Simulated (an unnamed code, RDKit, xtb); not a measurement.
# C5H9FS: which of the isomers drawn lies lowest?, part 2 of 2

A sample of isomers of C5H9FS is drawn. Aim: find which of them has the lowest free energy at 298.15 K, then its properties. The sample is small against all isomers, and the most stable one of this formula need not be in it.

xtb, the unnamed code and PySCF; isolated molecules. Earlier steps stand in the parts before.

**9. The final energy**

Each finalist gets a single point at CCSD(T)/def2-SVP + MP2/def2-TZVPP - MP2/def2-SVP.

c389c, CCSD(T)/def2-SVP:

File input.yaml:

```yaml
crystal:
  periodic: [false, false, false]
  atoms:
    - {symbol: C, position_ang: [-1.185896, 3.237155, 0.357944]}
    - {symbol: C, position_ang: [-0.166798, 2.394446, -0.384149]}
    - {symbol: C, position_ang: [-0.756831, 1.111779, -0.965790]}
    - {symbol: C, position_ang: [-0.753988, 0.071015, 0.146732]}
    - {symbol: C, position_ang: [0.635161, 0.108472, 0.767316]}
    - {symbol: F, position_ang: [-2.151512, 3.680408, -0.516572]}
    - {symbol: S, position_ang: [1.145057, 1.867679, 0.785944]}
    - {symbol: H, position_ang: [-1.671557, 2.649541, 1.155530]}
    - {symbol: H, position_ang: [-0.699303, 4.110418, 0.822953]}
    - {symbol: H, position_ang: [0.291832, 3.011799, -1.171934]}
    - {symbol: H, position_ang: [-1.762624, 1.307637, -1.368806]}
    - {symbol: H, position_ang: [-0.126922, 0.766167, -1.800951]}
    - {symbol: H, position_ang: [-1.509845, 0.324170, 0.907804]}
    - {symbol: H, position_ang: [-0.998164, -0.935882, -0.226732]}
    - {symbol: H, position_ang: [1.358427, -0.464112, 0.165947]}
    - {symbol: H, position_ang: [0.657503, -0.282728, 1.794487]}
basis:
  gaussian:
    orbitals: def2-SVP
correlation:
  method: ccsd_t
  frozen_orbitals: {H: 0, F: 1, C: 1, S: 5}
```

The run is started by

```
$ dft run input.yaml --threads 4 --pin off --max-ram 7830MiB --events-out events.jsonl --progress --plain --runs-dir runs
```

Log, cut to the lines that bear on the results:

```text
Warning: RAYON_NUM_THREADS=4 ignored (pool sized by the plan → 4); use --threads N
Functional definition: HF
  name "HF"
[...]
1485 factors; integrals over basis functions are off by at most 1.3e-3 eV
[...]
mean field -18808.44573329 eV, -691.1976318761 hartree, gradient 1.5e-6 eV, S^2 0.000000; 0 other end points of the search recorded, 0 dependent functions left out
11 core orbitals not correlated: weight in the atoms' cores, before any rotation towards them, 1.000 or more for the frozen orbitals, at most 0.000 for the correlated occupied ones
reference -18808.44573329 eV, -691.1976318761 hartree; 21, 21 occupied and 115, 115 virtual orbitals, 1485 factors
second order -27.62802006 eV of doubles, -0.00000000 eV of singles
cycle   1  -28.69131493 eV  change    -1.1e0 eV  update   1.1e-1
[...]
cycle   8  -29.52678236 eV  change    5.0e-5 eV  update   4.2e-5
perturbative correction -0.89813192 eV, -0.0330057394 hartree
Total energy: -18838.87064757 eV, -692.3157268532 hartree
```

Wall time 30 s (4 threads of Arm Neoverse V1, shared host); peak memory 1.3 GiB.

**10. c389c at MP2/def2-TZVPP**

Changes to input.yaml since step 9:

```diff
@@ -20,6 +20,3 @@
 basis:
-  gaussian:
-    orbitals: def2-SVP
-correlation:
-  method: ccsd_t
-  frozen_orbitals: {H: 0, F: 1, C: 1, S: 5}
+  gaussian: {orbitals: def2-TZVPP}
+correlation: {method: mp2, frozen_orbitals: {H: 0, F: 1, C: 1, S: 5}}
```

The run is started by

```
$ dft run input.yaml --threads 4 --pin off --max-ram 7830MiB --events-out events.jsonl --progress --plain --runs-dir runs
```

Log:

```text
Warning: RAYON_NUM_THREADS=4 ignored (pool sized by the plan → 4); use --threads N
Functional definition: HF
  name "HF"
  exchange = exact_x
  correlation = 0
2102 factors; integrals over basis functions are off by at most 1.2e-3 eV
mean field evaluation 1: about -18816.8535 eV, gradient 3.8e1 eV
mean field evaluation 2: about -18817.2352 eV, gradient 3.9e1 eV
mean field evaluation 4: about -18821.3314 eV, gradient 5.6e0 eV
mean field evaluation 8: about -18821.4258 eV, gradient 2.6e-1 eV
mean field -18821.42617990 eV, -691.6746544906 hartree, gradient 1.6e-6 eV, S^2 0.000000; 0 other end points of the search recorded, 0 dependent functions left out
11 core orbitals not correlated: weight in the atoms' cores, before any rotation towards them, 1.000 or more for the frozen orbitals, at most 0.000 for the correlated occupied ones
reference -18821.42617990 eV, -691.6746544906 hartree; 21, 21 occupied and 322, 322 virtual orbitals, 2102 factors
second order -34.75768601 eV of doubles, -0.00000000 eV of singles
Total energy: -18856.18386591 eV, -692.9519758919 hartree
```

Run time: 9.6 s. Hardware: 4 threads of Arm Neoverse V1, shared host; peak memory 1.4 GiB.

**11. c372a at CCSD(T)/def2-SVP**

File input.yaml:

```yaml
crystal:
  periodic: [false, false, false]
  atoms:
    - symbol: C
      position_ang: [-2.973910, 2.216906, -0.122541]
    - symbol: C
      position_ang: [-2.190666, 1.051951, -0.620182]
    - symbol: C
      position_ang: [-0.734990, 0.991468, -0.167390]
    - symbol: C
      position_ang: [0.206094, 1.091096, -1.356622]
    - symbol: C
      position_ang: [-0.482930, -0.244180, 0.680815]
    - symbol: F
      position_ang: [-0.488354, 2.099548, 0.642219]
    - symbol: S
      position_ang: [-2.814130, -0.099542, -1.585133]
    - symbol: H
      position_ang: [-2.962358, 2.232399, 0.979903]
    - symbol: H
      position_ang: [-4.004452, 2.183291, -0.493332]
    - symbol: H
      position_ang: [-2.484972, 3.155929, -0.430652]
    - symbol: H
      position_ang: [0.026455, 2.026046, -1.906864]
    - symbol: H
      position_ang: [1.246688, 1.085714, -1.001630]
    - symbol: H
      position_ang: [0.041214, 0.244732, -2.035867]
    - symbol: H
      position_ang: [-0.677882, -1.148964, 0.090691]
    - symbol: H
      position_ang: [-1.145514, -0.245053, 1.558396]
    - symbol: H
      position_ang: [0.560536, -0.243902, 1.027315]
basis:
  gaussian: {orbitals: def2-SVP}
correlation: {method: ccsd_t, frozen_orbitals: {H: 0, F: 1, C: 1, S: 5}}
magnetization: {spin_polarized: false}
```

The run is started by

```
$ dft run input.yaml --threads 4 --pin off --max-ram 7830MiB --events-out events.jsonl --progress --plain --runs-dir runs
```

Log, cut to the lines that bear on the results:

```text
Warning: RAYON_NUM_THREADS=4 ignored (pool sized by the plan → 4); use --threads N
Functional definition: HF
  name "HF"
[...]
1487 factors; integrals over basis functions are off by at most 1.4e-3 eV
[...]
mean field -18808.20965603 eV, -691.1889561966 hartree, gradient 8.3e-6 eV, S^2 0.000000; 0 other end points of the search recorded, 0 dependent functions left out; unrestricted orbitals would lower it
11 core orbitals not correlated: weight in the atoms' cores, before any rotation towards them, 1.000 or more for the frozen orbitals, at most 0.000 for the correlated occupied ones
reference -18808.20965603 eV, -691.1889561966 hartree; 21, 21 occupied and 115, 115 virtual orbitals, 1487 factors
second order -27.68364451 eV of doubles, -0.00000000 eV of singles
cycle   1  -28.64160141 eV  change   -9.6e-1 eV  update   1.3e-1
[...]
cycle  10  -29.57795507 eV  change   -1.7e-6 eV  update   1.9e-5
perturbative correction -0.96199216 eV, -0.0353525597 hartree
Total energy: -18838.74960325 eV, -692.3112785564 hartree
```

Run time: 32 s. Hardware: 4 threads of Arm Neoverse V1, shared host; peak memory 1.3 GiB.

For c372a the log finds that unrestricted Hartree-Fock orbitals lie lower, a sign to watch the closed-shell reference there.

**12. The ranking**

Energies in kcal/mol from c389c; G adds the thermal terms to the CCSD(T)/def2-SVP + MP2/def2-TZVPP - MP2/def2-SVP energy. The columns left of the relaxed level are at the tight-binding geometries.

```csv
label,SMILES,spin,GFN2-xTB,HF/STO-3G,r2SCAN-D4/def2-SVP,PBE0-D3(BJ)/def2-SVP,HF/def2-SVP,MP2/def2-SVP,CCSD(T)/def2-SVP + MP2/def2-TZVPP - MP2/def2-SVP,G,share at equilibrium,T1
c389c,FC[C@@H]1CCCS1,singlet,0.0,0.0,0.0,0.0,0.0,0.0,0.0,0.0,99.9 %,0.009
c372a,CC(=S)C(C)(C)F,singlet,13.6,42.1,4.4,8.6,5.4,4.2,7.1,3.9,0.1 %,0.014
c913a,C[C@@H]1[C@H](C)S[C@H]1F,singlet,10.1,13.4,12.1,12.1,14.5,12.8,12.5,11.7,< 0.1 %,0.010
```

Lowest found: c389c, `FC[C@@H]1CCCS1`, a singlet. Bond lengths: C1–C2 1.516 Å, C2–C3 1.527 Å, C3–C4 1.523 Å, C4–C5 1.522 Å, C1–F6 1.376 Å, C2–S7 1.835 Å, C5–S7 1.832 Å, C1–H8 1.103 Å, C1–H9 1.103 Å, C2–H10 1.101 Å, C3–H11 1.101 Å, C3–H12 1.102 Å, C4–H13 1.102 Å, C4–H14 1.101 Å, C5–H15 1.101 Å, C5–H16 1.099 Å. Some angles: C1–C2–C3 113.2°, C1–C2–S7 109.1°, C3–C2–S7 106.1°, C2–C1–F6 109.9°, C2–C3–C4 107.2°, C3–C4–C5 106.4°, C4–C5–S7 106.4°, C2–S7–C5 94.0°, C1–C2–H10 108.6°, C3–C2–H10 111.1°.

```xyz
16

C    -1.1859    3.2372    0.3579
C    -0.1668    2.3944   -0.3841
C    -0.7568    1.1118   -0.9658
C    -0.7540    0.0710    0.1467
C     0.6352    0.1085    0.7673
F    -2.1515    3.6804   -0.5166
S     1.1451    1.8677    0.7859
H    -1.6716    2.6495    1.1555
H    -0.6993    4.1104    0.8230
H     0.2918    3.0118   -1.1719
H    -1.7626    1.3076   -1.3688
H    -0.1269    0.7662   -1.8010
H    -1.5098    0.3242    0.9078
H    -0.9982   -0.9359   -0.2267
H     1.3584   -0.4641    0.1659
H     0.6575   -0.2827    1.7945
```

**13. Results**

The summary covers parts 1 to 2.

| quantity | value |
| --- | --- |
| lowest structure found | FC[C@@H]1CCCS1, singlet |
| next finalist | CC(=S)C(C)(C)F, singlet, 3.9 kcal/mol higher in G |
| share at equilibrium, among the finalists | 99.9 % |
| funnel | 47 starts, 44 minima at GFN2-xTB, 18 screening runs, 6 relaxed, 3 ranked |

`FC[C@@H]1CCCS1` comes out lowest. Among the finalists first place is clear (3.9 kcal/mol); structures outside the list aren't covered. GFN2-xTB, HF/STO-3G, r2SCAN-D4/def2-SVP, PBE0-D3(BJ)/def2-SVP, HF/def2-SVP and MP2/def2-SVP already put its bonding pattern lowest among the structures in one piece. 23 minima inside the window were never screened. Lowest found is not proven lowest: the search is finite, and each finalist counts with one conformer. Only 14 drawn patterns were tried, so whole families of isomers are missing, and the result ranks this sample alone.
